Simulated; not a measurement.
**ZrTa2: from a guess to a relaxed structure**

The task: take a trial cell of ZrTa2 to zero force and stress.

Method: DFT PBE, scalar-relativistic, plane waves, PAW.

## (1) The structure to begin with

Symmetry: Fm-3m, No. 225, cubic system. Conventional cell: a = 6.217 Å, b = 6.217 Å, c = 6.217 Å, α = 90.00°, β = 90.00°, γ = 90.00°. Around Zr (site symmetry m-3m) lie 8 Ta at 2.69 Å. Ta (site symmetry -43m) has 4 Zr at 2.69 Å as nearest neighbours.

As a file:

```
Zr Ta
1.0
     0.00000    3.10852    3.10852
     3.10852    0.00000    3.10852
     3.10852    3.10852    0.00000
Zr Ta
1 2
Direct
  0.00000 0.00000 0.00000
  0.25000 0.25000 0.25000
  0.75000 0.75000 0.75000
```

Recipe of the guess: species swapped into a database cell of H2S (Fm-3m, No. 225), with Ta on the H sites and Zr on the S sites. The dimensions are guesses.

## (2) The guess as it stands, on a coarse mesh

input.yaml

```yaml
crystal:
  lattice:
    - [0.0, 3.10851622, 3.10851622]
    - [3.10851622, 0.0, 3.10851622]
    - [3.10851622, 3.10851622, 0.0]
  atoms:
    - { symbol: Zr, position: [0.0, 0.0, 0.0] }
    - { symbol: Ta, position: [0.25, 0.25, 0.25] }
    - { symbol: Ta, position: [0.75, 0.75, 0.75] }
basis:
  ecutwfc: 420
kpoints:
  mp_grid: { grid: [6, 6, 6] }
hamiltonian:
  xc: pbe
scf:
  occupations: { method: gaussian, width: 0.1 }
  lower_state_search: "off"
output:
  forces: true
  stress: true
  eigenvalues: true
```

Run with:

```
dft run input.yaml --threads 1 --pin off --max-ram 2048MiB --backend cpu --events-out ev --progress --plain --runs-dir out
```

The log of the run, shortened:

```text
Warning: RAYON_NUM_THREADS=1 ignored (pool sized by the plan → 1); use --threads N
[...]
Pseudopotentials: kind: paw
Pseudopotential: Zr, paw, valence charge 12, recommended cutoff 420 eV (normal), Zr.paw
Pseudopotential: Ta, paw, valence charge 13, recommended cutoff 420 eV (normal), Ta.paw
Functional definition: PBE
[...]
Crystal: 3 atoms, lattice volume = 60.074 Å³
Basis set: ecut = 420 eV, 1211 PW (Γ), exchange–correlation on 60×60×60 points (8 copies of the dense FFT grid, shifted against one another)
Bands: 23, of which v1, the nominal top of the filled ones, is band 19 counted from 1 (18 counted from 0)
Symmetry: 48 space group operations
Space group: Fm-3m (ITA 225), of the structure as read, at distance tolerance 3.9e-5 Å
k-points: 16 of 216
[...]
SCF iter   1: F=—  HF=-24044.318850 eV  |F-HF|=—  |Δ(HF+E_count)|=         —  Δρ=5.41e-3  dr2=8.51e-3  ethr=1.77e-3  ⟨swp⟩=4.5  Hψ=1606  notcnv=0
[...]
SCF iter   6: F=-24044.321799 eV  HF=-24044.321799 eV  |F-HF|=4.98e-10  |Δ(HF+E_count)|=   6.42e-9  Δρ=2.38e-6  dr2=8.78e-10  ethr=1.34e-10  ⟨swp⟩=2.6  Hψ=1388  notcnv=0
[...]
SCF converged after 6 iterations
Free energy (F): -24044.321799 eV
[...]
E sigma→0 (E₀):  -24044.316438 eV
Entropy (-TS):   -0.010723 eV (-3.574 meV/atom)
Fermi energy:    16.433989 eV
[...]
--- Forces (eV/Å), atoms counted from 1 ---
  atom   1  Zr    -0.00000000    -0.00000000    -0.00000000
  atom   2  Ta     0.00000000     0.00000000     0.00000000
  atom   3  Ta     0.00000000     0.00000000    -0.00000000
[...]
--- Stress (GPa, compression-positive) ---
       17.006105       0.000000       0.000000
        0.000000      17.006105       0.000000
       -0.000000       0.000000      17.006105
  P = ⅓ Tr σ = 17.0061 GPa (170.061 kbar)
--- Band table (eV; the first three rows and the last of 16) ---
  k-point 0: bands = ["-51.1404", "-51.0861", "-30.7369", "-17.8543", "-17.8543", "-17.8543", "-17.5750", "-17.5750", "-17.5750", "-9.0666", "-9.0666", "-9.0666", "9.7729", "13.0482", "13.0482", "15.3597", "15.3597", "15.3597", "16.4686", "16.4686", "16.4686", "20.6958", "20.6958"]
[...]
```

Wall time 2.6 s (1 thread of Arm Neoverse N1, shared host); peak memory 0.38 GiB.

From the probe: pressure 17.0 GPa, largest force 0.00 eV/Å, gap on this mesh none (metal). A cheap, loose relaxation comes first.

## (3) Coarse relaxation

Edit input.yaml of step 2 so:

```diff
@@ -22 +22,6 @@
   eigenvalues: true
+relax:
+  adjacent_minimum: "off"
+  f_tol: 0.04
+  max_steps: 70
+  cell: { stress_tol: 0.4 }
```

Run with:

```
dft run input.yaml --threads 1 --pin off --max-ram 2048MiB --backend cpu --events-out ev --progress --plain --runs-dir out
```

The log of the run:

```text
Warning: RAYON_NUM_THREADS=1 ignored (pool sized by the plan → 1); use --threads N
Engine: dft, aarch64-unknown-linux-gnu
Pseudopotentials: kind: paw
Pseudopotential: Zr, paw, valence charge 12, recommended cutoff 420 eV (normal), Zr.paw
Pseudopotential: Ta, paw, valence charge 13, recommended cutoff 420 eV (normal), Ta.paw
Functional definition: PBE
  parameter kappa = 0.804
  parameter beta = 0.06672455060314922
  exchange = pbe_x(kappa = kappa, mu = beta*pi^2/3)
  correlation = pbe_c(beta = beta)
Crystal: 3 atoms, lattice volume = 60.074 Å³
Basis set: ecut = 420 eV, 1211 PW (Γ), exchange–correlation on 60×60×60 points (8 copies of the dense FFT grid, shifted against one another)
Bands: 23, of which v1, the nominal top of the filled ones, is band 19 counted from 1 (18 counted from 0)
Symmetry: 48 space group operations
Space group: Fm-3m (ITA 225), of the structure as read, at distance tolerance 3.9e-5 Å
k-points: 16 of 216
Non-local potential: Zr, projectors of the file, l = 0: 3, l = 1: 2, l = 2: 2, l = 3: 2
Non-local potential: Ta, projectors of the file, l = 0: 3, l = 1: 2, l = 2: 2, l = 3: 1
PAW form: soft (Blöchl's): semilocal exchange-correlation on the pseudo side does not see the compensation charge
PAW one-centre angular grid: Zr, 590 points (default); XC on 64 Gauss nodes
PAW one-centre angular grid: Ta, 590 points (default); XC on 64 Gauss nodes
Initial density: superposition of atomic densities (neutral atoms: chi_scale 0, normalization atom), corrected by the library's trained network
Initial wavefunctions: pseudopotential atomic-orbital guess
Functional: x = pbe(κ = 0.804, μ = 0.2195149727645171), c = pbe(β = 0.06672455060314922)
SCF iter   1: F=—  HF=-24044.318851 eV  |F-HF|=—  |Δ(HF+E_count)|=         —  Δρ=5.41e-3  dr2=8.51e-3  ethr=1.77e-3  ⟨swp⟩=4.5  Hψ=1606  notcnv=0
preconditioner: auto → none  [insulator: Δε(μ)=0.108 eV  Ē_g=3.308 eV  σ=0.100 eV  W_gap=0.52  n_scr=14 (ndim 8)  ℏωp=17.9 eV  f_vac=0.000  D(μ)=2.13/eV (n_scr^D=14)  ε∞_Penn≈30.4]
SCF iter   2: F=—  HF=-24044.321262 eV  |F-HF|=—  |Δ(HF+E_count)|=   2.41e-3  Δρ=2.55e-3  dr2=1.63e-3  ethr=2.24e-5  ⟨swp⟩=1.5  Hψ=591  notcnv=0
SCF iter   3: F=—  HF=-24044.321820 eV  |F-HF|=—  |Δ(HF+E_count)|=   5.58e-4  Δρ=4.40e-4  dr2=1.61e-4  ethr=4.29e-6  ⟨swp⟩=2.1  Hψ=458  notcnv=0
SCF iter   4: F=—  HF=-24044.321797 eV  |F-HF|=—  |Δ(HF+E_count)|=   2.30e-5  Δρ=6.75e-5  dr2=1.16e-6  ethr=4.22e-7  ⟨swp⟩=2.0  Hψ=480  notcnv=0
SCF iter   5: F=—  HF=-24044.321799 eV  |F-HF|=—  |Δ(HF+E_count)|=   2.51e-6  Δρ=1.05e-5  dr2=5.08e-8  ethr=3.06e-9  ⟨swp⟩=2.2  Hψ=617  notcnv=0
SCF iter   6: F=-24044.321799 eV  HF=-24044.321799 eV  |F-HF|=4.73e-10  |Δ(HF+E_count)|=   6.49e-9  Δρ=2.38e-6  dr2=8.76e-10  ethr=1.34e-10  ⟨swp⟩=2.6  Hψ=1387  notcnv=0
SCF 1 converged in 6 iterations: F = -24044.321799 eV  dr2 = 8.76e-10
relax step   1: F+E_penalty+E_count = -24044.32179912 eV  Δ(F+E_penalty+E_count) = +0.000e0 eV  max|allowed force component| = 2.776e-17 eV/Å  Δτ_max = 0.0000 Å  P = +17.006 GPa  Ω = 60.074 Å³  (6 SCF iters, dr2 threshold 1.00e-7 eV, accepted)
Crystal: 3 atoms, lattice volume = 69.296 Å³
Basis set: ecut = 420 eV, 1363 PW (Γ), exchange–correlation on 60×60×60 points (8 copies of the dense FFT grid, shifted against one another)
Initial density: handed on by an earlier stage of this run
Initial wavefunctions: those handed on with the density
iter 1 solved again at ethr=4.31e-4 eV; its pass at ethr=3.10e-3 eV (dr2=1.64e-1 eV) is discarded
SCF iter   1: F=—  HF=-24044.719655 eV  |F-HF|=—  |Δ(HF+E_count)|=         —  Δρ=9.50e-3  dr2=1.63e-1  ethr=4.31e-4  ⟨swp⟩=1.0  Hψ=2409  notcnv=0
preconditioner: auto → Kerker (q_TF=auto, 2.468 Å⁻¹)  [metal: Δε(μ)=0.062 eV  Ē_g=2.851 eV  σ=0.100 eV  W_gap=0.31  n_scr=14 (ndim 8)  ℏωp=16.7 eV  f_vac=0.003  D(μ)=3.30/eV (n_scr^D=26)]
SCF iter   2: F=—  HF=-24044.699473 eV  |F-HF|=—  |Δ(HF+E_count)|=   2.02e-2  Δρ=5.25e-3  dr2=5.08e-2  ethr=4.28e-4  ⟨swp⟩=1.4  Hψ=377  notcnv=0
SCF iter   3: F=—  HF=-24044.688210 eV  |F-HF|=—  |Δ(HF+E_count)|=   1.13e-2  Δρ=1.42e-3  dr2=3.80e-3  ethr=1.34e-4  ⟨swp⟩=2.0  Hψ=460  notcnv=0
SCF iter   4: F=—  HF=-24044.687444 eV  |F-HF|=—  |Δ(HF+E_count)|=   7.66e-4  Δρ=4.68e-4  dr2=2.43e-4  ethr=9.99e-6  ⟨swp⟩=2.0  Hψ=476  notcnv=0
SCF iter   5: F=—  HF=-24044.687516 eV  |F-HF|=—  |Δ(HF+E_count)|=   7.21e-5  Δρ=1.07e-4  dr2=8.12e-6  ethr=6.39e-7  ⟨swp⟩=2.0  Hψ=480  notcnv=0
SCF iter   6: F=-24044.687527 eV  HF=-24044.687527 eV  |F-HF|=3.54e-7  |Δ(HF+E_count)|=   1.10e-5  Δρ=1.93e-5  dr2=2.27e-7  ethr=7.89e-10  ⟨swp⟩=3.8  Hψ=1680  notcnv=0
SCF 2 converged in 6 iterations: F = -24044.687527 eV  dr2 = 2.27e-7
relax step   2: F+E_penalty+E_count = -24044.68752738 eV  Δ(F+E_penalty+E_count) = -3.657e-1 eV  max|allowed force component| = 9.714e-17 eV/Å  Δτ_max = 0.0000 Å  P = -2.133 GPa  Ω = 69.296 Å³  energy of the carried Pulay correction = -2.397e-3 eV  (6 SCF iters, dr2 threshold 3.00e-7 eV, accepted)
Crystal: 3 atoms, lattice volume = 68.131 Å³
iter 1 solved again at ethr=6.32e-6 eV; its pass at ethr=3.10e-3 eV (dr2=2.40e-3 eV) is discarded
SCF iter   1: F=—  HF=-24044.697371 eV  |F-HF|=—  |Δ(HF+E_count)|=         —  Δρ=1.18e-3  dr2=2.46e-3  ethr=6.32e-6  ⟨swp⟩=1.3  Hψ=2097  notcnv=0
preconditioner: auto → Kerker (q_TF=auto, 2.475 Å⁻¹)  [metal: Δε(μ)=0.043 eV  Ē_g=2.909 eV  σ=0.100 eV  W_gap=0.24  n_scr=14 (ndim 8)  ℏωp=16.8 eV  f_vac=0.000  D(μ)=3.01/eV (n_scr^D=26)]
SCF iter   2: F=—  HF=-24044.697054 eV  |F-HF|=—  |Δ(HF+E_count)|=   3.17e-4  Δρ=6.21e-4  dr2=6.98e-4  ethr=6.32e-6  ⟨swp⟩=1.6  Hψ=380  notcnv=0
SCF iter   3: F=—  HF=-24044.696897 eV  |F-HF|=—  |Δ(HF+E_count)|=   1.57e-4  Δρ=1.59e-4  dr2=4.54e-5  ethr=1.84e-6  ⟨swp⟩=2.0  Hψ=472  notcnv=0
SCF iter   4: F=—  HF=-24044.696892 eV  |F-HF|=—  |Δ(HF+E_count)|=   5.65e-6  Δρ=4.74e-5  dr2=2.31e-6  ethr=1.19e-7  ⟨swp⟩=2.0  Hψ=479  notcnv=0
iter 5 did not close the SCF: its close was put off for the readings that it lacked (scf_convergence_deferred on its scf_iter line)
SCF iter   5: F=-24044.696893 eV  HF=-24044.696892 eV  |F-HF|=1.11e-7  |Δ(HF+E_count)|=   6.86e-7  Δρ=1.13e-5  dr2=9.81e-8  ethr=6.07e-9  ⟨swp⟩=2.0  Hψ=462  notcnv=0
SCF iter   6: F=-24044.696893 eV  HF=-24044.696893 eV  |F-HF|=3.43e-9  |Δ(HF+E_count)|=   1.21e-7  Δρ=1.95e-6  dr2=2.06e-9  ethr=2.58e-10  ⟨swp⟩=2.2  Hψ=1176  notcnv=0
SCF 3 converged in 6 iterations: F = -24044.696893 eV  dr2 = 2.06e-9
relax step   3: F+E_penalty+E_count = -24044.69689252 eV  Δ(F+E_penalty+E_count) = -9.365e-3 eV  max|allowed force component| = 1.141e-16 eV/Å  Δτ_max = 0.0000 Å  P = -0.342 GPa  Ω = 68.131 Å³  energy of the carried Pulay correction = -2.113e-3 eV  (6 SCF iters, dr2 threshold 3.00e-7 eV, accepted)
Basis set: ecut = 420 eV, 1363 PW (Γ), exchange–correlation on 64×64×64 points (8 copies of the dense FFT grid, shifted against one another)
Initial wavefunctions: pseudopotential atomic-orbital guess (no wavefunctions were taken with the density)
iter 1 solved again at ethr=3.25e-8 eV; its pass at ethr=3.10e-3 eV (dr2=1.23e-5 eV) is discarded
SCF iter   1: F=—  HF=-24044.699125 eV  |F-HF|=—  |Δ(HF+E_count)|=         —  Δρ=5.18e-4  dr2=8.09e-6  ethr=3.25e-8  ⟨swp⟩=3.5  Hψ=2748  notcnv=0
preconditioner: auto → Kerker (q_TF=auto, 2.475 Å⁻¹)  [metal: Δε(μ)=0.044 eV  Ē_g=2.908 eV  σ=0.100 eV  W_gap=0.24  n_scr=14 (ndim 8)  ℏωp=16.8 eV  f_vac=0.000  D(μ)=3.08/eV (n_scr^D=26)]
SCF iter   2: F=—  HF=-24044.699652 eV  |F-HF|=—  |Δ(HF+E_count)|=   5.27e-4  Δρ=2.65e-4  dr2=2.17e-6  ethr=2.13e-8  ⟨swp⟩=2.0  Hψ=396  notcnv=0
SCF iter   3: F=—  HF=-24044.699826 eV  |F-HF|=—  |Δ(HF+E_count)|=   1.74e-4  Δρ=4.51e-6  dr2=4.35e-9  ethr=5.71e-9  ⟨swp⟩=2.7  Hψ=690  notcnv=0
iter 4 did not close the SCF: its close was put off for the readings that it lacked (scf_convergence_deferred on its scf_iter line)
SCF iter   4: F=-24044.699826 eV  HF=-24044.699826 eV  |F-HF|=8.37e-11  |Δ(HF+E_count)|=   3.09e-9  Δρ=9.71e-7  dr2=5.36e-10  ethr=1.14e-11  ⟨swp⟩=2.1  Hψ=474  notcnv=0
iter 5 did not close the SCF: its close was put off for the readings that it lacked (scf_convergence_deferred on its scf_iter line)
SCF iter   5: F=-24044.699826 eV  HF=-24044.699826 eV  |F-HF|=4.00e-11  |Δ(HF+E_count)|=  5.09e-11  Δρ=2.46e-7  dr2=8.04e-11  ethr=1.41e-12  ⟨swp⟩=2.1  Hψ=431  notcnv=0
SCF iter   6: F=-24044.699826 eV  HF=-24044.699826 eV  |F-HF|=7.28e-12  |Δ(HF+E_count)|=  1.46e-11  Δρ=8.20e-8  dr2=1.14e-11  ethr=1.00e-12  ⟨swp⟩=2.6  Hψ=1000  notcnv=0
SCF 4 converged in 6 iterations: F = -24044.699826 eV  dr2 = 1.14e-11
relax step   4: F+E_penalty+E_count = -24044.69982590 eV  Δ(F+E_penalty+E_count) = -2.933e-3 eV  max|allowed force component| = 1.079e-16 eV/Å  Δτ_max = 0.0000 Å  P = -0.312 GPa  Ω = 68.131 Å³  stress off target by 3.12e-1 GPa  SCF on the basis re-selected at this cell (its energy is not comparable with the rows above)  (6 SCF iters)
basis re-selected at this cell: Δ(F+E_penalty+E_count) = -2.933e-3 eV, ΔP = +0.030 GPa vs the last step (what re-selecting the basis moved, of the pressure what is left beyond the Pulay correction that the steps carried, after the strain that the cell walked since its last selection, with what the two solves' SCF thresholds leave and, on support functions, any second-order correction that the steps lacked; it is no measure of the basis error at this ecutwfc). The dense FFT grid was sized anew with the basis: this SCF ran on 32×32×32 points, the steps before it on 30×30×30, so part of this shift can come from that change (see relax.cell in the input reference). This SCF's stress stands 3.12e-1 GPa from its target on what of the cell is left free (relax.cell.stress_tol is 4.00e-1 GPa) and its largest allowed force component is 1.08e-16 eV/Å (relax.f_tol is 4.00e-2 eV/Å): within both
SCF converged after 6 iterations
Free energy (F): -24044.699826 eV
Harris-Foulkes:  -24044.699826 eV  (|F-HF|=7.28e-12)
Internal energy: -24044.684410 eV  (E = F + TS)
E sigma→0 (E₀):  -24044.692118 eV
Entropy (-TS):   -0.015416 eV (-5.139 meV/atom)
Fermi energy:    14.112160 eV
--- Per-component energies (eV) ---
  E_band       = -419.663652
  E_kinetic    = 1063.646459
  E_local      = -2223.645586  (includes V_loc(G=0)·N_el)
  E_nonlocal   = 112.757826
  E_hartree    = 764.502634
  E_xc         = -596.024595
  E_vxc        = -595.813345  (∫ρ·V_xc dr)
  E_paw        = -19747.073586  (= ΣΔE_a)
  E_vpaw       = -305.614698  (= ΣTr[D̂ρ^β])
  E_aug_tail   = 0.000313  (compensation charges beyond the density's cutoff)
  E_ewald      = -3418.847875
  E_smearing   = -0.015416  (= −TS)
  E_closure    = 0.000000  (closes the sum)
  Σ components = -24044.699826   (vs F -24044.699826, Δ=0.00e0)
--- Forces (eV/Å), atoms counted from 1 ---
  atom   1  Zr     0.00000000    -0.00000000    -0.00000000
  atom   2  Ta     0.00000000    -0.00000000    -0.00000000
  atom   3  Ta    -0.00000000    -0.00000000     0.00000000
  max |Σ_I F_I| component: 4.39e-17 eV/Å
--- Stress (GPa, compression-positive) ---
       -0.311857      -0.000000       0.000000
       -0.000000      -0.311857      -0.000000
        0.000000      -0.000000      -0.311857
  P = ⅓ Tr σ = -0.3119 GPa (-3.119 kbar)
--- Band table (eV; the first three rows and the last of 16) ---
  k-point 0: bands = ["-53.6746", "-53.6454", "-33.2012", "-20.2659", "-20.2659", "-20.2659", "-20.0833", "-20.0833", "-20.0833", "-11.4387", "-11.4387", "-11.4387", "7.8136", "11.3731", "11.3731", "13.1917", "13.1917", "13.1917", "14.1571", "14.1571", "14.1571", "17.8587", "17.8587"]
  k-point 1: bands = ["-53.6726", "-53.6473", "-33.2025", "-20.2595", "-20.2550", "-20.2550", "-20.0966", "-20.0966", "-20.0885", "-11.4420", "-11.4340", "-11.4340", "8.2439", "11.5806", "11.5806", "12.8381", "13.2609", "13.2609", "14.0885", "14.1325", "14.1325", "16.9007", "17.1166"]
  k-point 2: bands = ["-53.6672", "-53.6526", "-33.2053", "-20.2298", "-20.2247", "-20.2247", "-20.1320", "-20.1320", "-20.1166", "-11.4473", "-11.4246", "-11.4246", "9.3877", "12.1478", "12.1478", "12.5557", "13.0129", "13.2616", "13.2616", "14.2128", "14.2128", "15.8750", "15.9000"]
  k-point 15: bands = ["-53.6622", "-53.6573", "-33.2085", "-20.3259", "-20.2870", "-20.2504", "-20.1181", "-20.0453", "-20.0336", "-11.4628", "-11.4200", "-11.3996", "10.9269", "10.9992", "11.4352", "12.6571", "13.1298", "13.6002", "14.1602", "14.5628", "14.8774", "15.1243", "16.3819"]
--- Relaxed structure (3 steps of the walk, 3 accepted, 1 SCFs on fresh bases) ---
  F+E_penalty+E_count = -24044.69982590 eV   max|allowed force component| = 1.079e-16 eV/Å   (the final SCF, on the basis selected at the relaxed cell)
  cell:  # Å, volume = 68.1308 Å³
    - [1.1209818472370297e-33, 3.2416873033014726, 3.2416873033014726]
    - [3.2416873033014726, 1.0190744065791177e-34, 3.2416873033014726]
    - [3.2416873033014726, 3.2416873033014726, -1.0190744065791185e-34]
  atoms:
    - { symbol: Zr, position: [3.650220642652037e-33, -2.7003275072846454e-33, -3.8257642500486604e-33] }
    - { symbol: Ta, position: [0.25, 0.25, 0.25] }
    - { symbol: Ta, position: [0.7500000000000001, 0.7500000000000001, 0.7500000000000001] }
```

Wall time 12 s (1 thread of Arm Neoverse N1, shared host); peak memory 0.41 GiB.

Step by step:

```csv
step,E - E(step 1) (eV/cell),largest force component (eV/Å),pressure (GPa),volume (Å³)
1,0.0000,0.0000,17.01,60.07
2,-0.3657,0.0000,-2.13,69.30
3,-0.3751,0.0000,-0.34,68.13
4,-0.3780,0.0000,-0.31,68.13
```

Step 1 is the start. Step 4 repeats the geometry before it on a plane-wave basis chosen anew for that cell, so its energy need not be comparable with the rows above.

Lengths and angles in the start's conventional setting:

|  | before | after | change |
| --- | --- | --- | --- |
| a (Å) | 6.217 | 6.483 | +4.3 % |
| b (Å) | 6.217 | 6.483 | +4.3 % |
| c (Å) | 6.217 | 6.483 | +4.3 % |
| volume (Å³/atom) | 20.02 | 22.71 | +13.4 % |
| shortest distance (Å) | 2.692 | 2.807 | +4.3 % |
| space group (0.01 Å) | Fm-3m | Fm-3m | same |

Forces and stress were held to the start's 48 operations: a distortion of lower symmetry was not tested.

## (4) Spin check on a coarse mesh

input.yaml

```yaml
crystal:
  lattice:
    - [0.0, 3.2416873033, 3.2416873033]
    - [3.2416873033, 0.0, 3.2416873033]
    - [3.2416873033, 3.2416873033, 0.0]
  atoms:
    - { symbol: Zr, position: [0.0, 0.0, 0.0], spin: 1.0 }
    - { symbol: Ta, position: [0.25, 0.25, 0.25] }
    - { symbol: Ta, position: [0.75, 0.75, 0.75] }
basis:
  ecutwfc: 420
kpoints:
  mp_grid: { grid: [4, 4, 4] }
hamiltonian:
  xc: pbe
scf:
  occupations: { method: gaussian, width: 0.1 }
  lower_state_search: "off"
output:
  forces: true
  stress: true
  eigenvalues: true
  populations: true
magnetization:
  spin_polarized: true
```

Run with:

```
dft run input.yaml --threads 1 --pin off --max-ram 2048MiB --backend cpu --events-out ev --progress --plain --runs-dir out
```

The log of the run, shortened:

```text
[...]
SCF converged after 16 iterations
Magnetization: 0.0000 μB (19.0000 up, 19.0000 down)
Absolute magnetization: 0.0000 μB (∫|ρ↑−ρ↓|, with the PAW one-centre terms)
Spin contamination: 0.0000 ħ² per cell (⟨S²⟩ above its minimum at these occupations)
Per-site moments (μB) at R_I (Å): [(1.0106593959258262e-5, 1.158045716760599), (3.116926901878994e-6, 1.1580457167605993), (3.1169269018745033e-6, 1.158045716760599)]
Free energy (F): -24044.571639 eV
[...]
E sigma→0 (E₀):  -24044.555355 eV
Entropy (-TS):   -0.032568 eV (-10.856 meV/atom)
Fermi energy:    14.113964 eV
[...]
--- Forces (eV/Å), atoms counted from 1 ---
  atom   1  Zr    -0.00000000     0.00000000    -0.00000000
  atom   2  Ta    -0.00000000    -0.00000000    -0.00000000
  atom   3  Ta     0.00000000    -0.00000000     0.00000000
[...]
--- Stress (GPa, compression-positive) ---
        0.498396       0.000000       0.000000
        0.000000       0.498396      -0.000000
        0.000000       0.000000       0.498396
  P = ⅓ Tr σ = 0.4984 GPa (4.984 kbar)
--- Band table (eV; the first three rows and the last of 16) ---
  k-point 0 ↑: bands = ["-53.6478", "-53.6186", "-33.1653", "-20.2413", "-20.2413", "-20.2413", "-20.0585", "-20.0585", "-20.0585", "-11.4049", "-11.4049", "-11.4049", "7.8180", "11.3876", "11.3876", "13.2026", "13.2026", "13.2026", "14.1788", "14.1788", "14.1788", "17.8734", "17.8734", "17.8734"]
[...]
--- Löwdin populations: 3 sites ---
  site symbol       q [e]    m [muB]
     0     Zr     12.3928     0.0000
     1     Ta     12.7394     0.0000
     2     Ta     12.7394     0.0000
  spilling = 0.003381 (of n_electrons = 38.000000)
```

Wall time 7.2 s (1 thread of Arm Neoverse N1, shared host); peak memory 0.38 GiB.

By site:

| atom | Löwdin electrons |
| --- | --- |
| Zr1 | 12.39 |
| Ta2 | 12.74 |
| Ta3 | 12.74 |

The same cell is solved with trial moments on Zr. The largest site moment that stays is 0.00 μB and the cell's total 0.00 μB. The workflow keeps spin only above 0.25 μB on a site, so the next run goes without spin.

(Continued in part 2 of 2.)
